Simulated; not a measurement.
# HfTiSe: the cost of one run

Program: an electronic-structure code. Level of theory: DFT PBE, scalar-relativistic, plane waves, PAW. These are calculated values, not measurements.

### 1 Starting point

Symmetry: P-6m2, No. 187, hexagonal system. Conventional cell: a = 4.052 Å, b = 4.052 Å, c = 3.980 Å, α = 90.00°, β = 90.00°, γ = 120.00°. Around Hf (site symmetry -6m2) lie 6 Ti at 3.07 Å and 6 Se at 3.07 Å. Ti (site symmetry -6m2) has 3 Se at 2.34 Å in its first shell of neighbours. Around Se (site symmetry -6m2) lie 3 Ti at 2.34 Å and 6 Hf at 3.07 Å.

Coordinates:

```cif
data_structure
_symmetry_space_group_name_H-M 'P 1'
_symmetry_Int_Tables_number 1
_cell_length_a 4.0520
_cell_length_b 4.0520
_cell_length_c 3.9797
_cell_angle_alpha 90.000
_cell_angle_beta 90.000
_cell_angle_gamma 120.000
_cell_volume 56.59
loop_
_atom_site_label
_atom_site_type_symbol
_atom_site_fract_x
_atom_site_fract_y
_atom_site_fract_z
_atom_site_occupancy
Hf1 Hf 0.00000 0.00000 0.50000 1
Ti1 Ti 0.33333 0.66667 0.00000 1
Se1 Se 0.66667 0.33333 0.00000 1
```

A structure generator made this guess: species swapped into a database cell of GdNiAs (P-6m2, No. 187), with Hf on the Gd sites, Ti on the Ni sites and Se on the As sites. The dimensions are guesses.

### 2 Probe: one point on a coarse mesh

The input, input.yaml:

```yaml
crystal:
  lattice:
    - [4.05201145, 0.0, 0.0]
    - [-2.02600573, 3.50914485, 0.0]
    - [0.0, 0.0, 3.97970465]
  atoms:
    - { symbol: Hf, position: [0.0, 0.0, 0.5] }
    - { symbol: Ti, position: [0.33333333, 0.66666667, 0.0], spin: 1.0 }
    - { symbol: Se, position: [0.66666667, 0.33333333, 0.0] }
basis:
  ecutwfc: 420
kpoints:
  mp_grid: { grid: [6, 6, 4] }
hamiltonian:
  xc: pbe
scf:
  occupations: { method: gaussian, width: 0.1 }
  lower_state_search: "off"
output:
  forces: true
  stress: true
  eigenvalues: true
  populations: true
magnetization:
  spin_polarized: true
```

Launch:

```
> dft run input.yaml --threads 1 --pin off --max-ram 2560MiB --backend cpu --events-out ev --progress --plain --runs-dir out
```

**Question.** How long does this run take on 1 thread of Intel Xeon at 2.50GHz (Skylake/Cascade Lake), shared host, and how much memory does it need?

About 31 s, with a peak of 0.4 GiB.
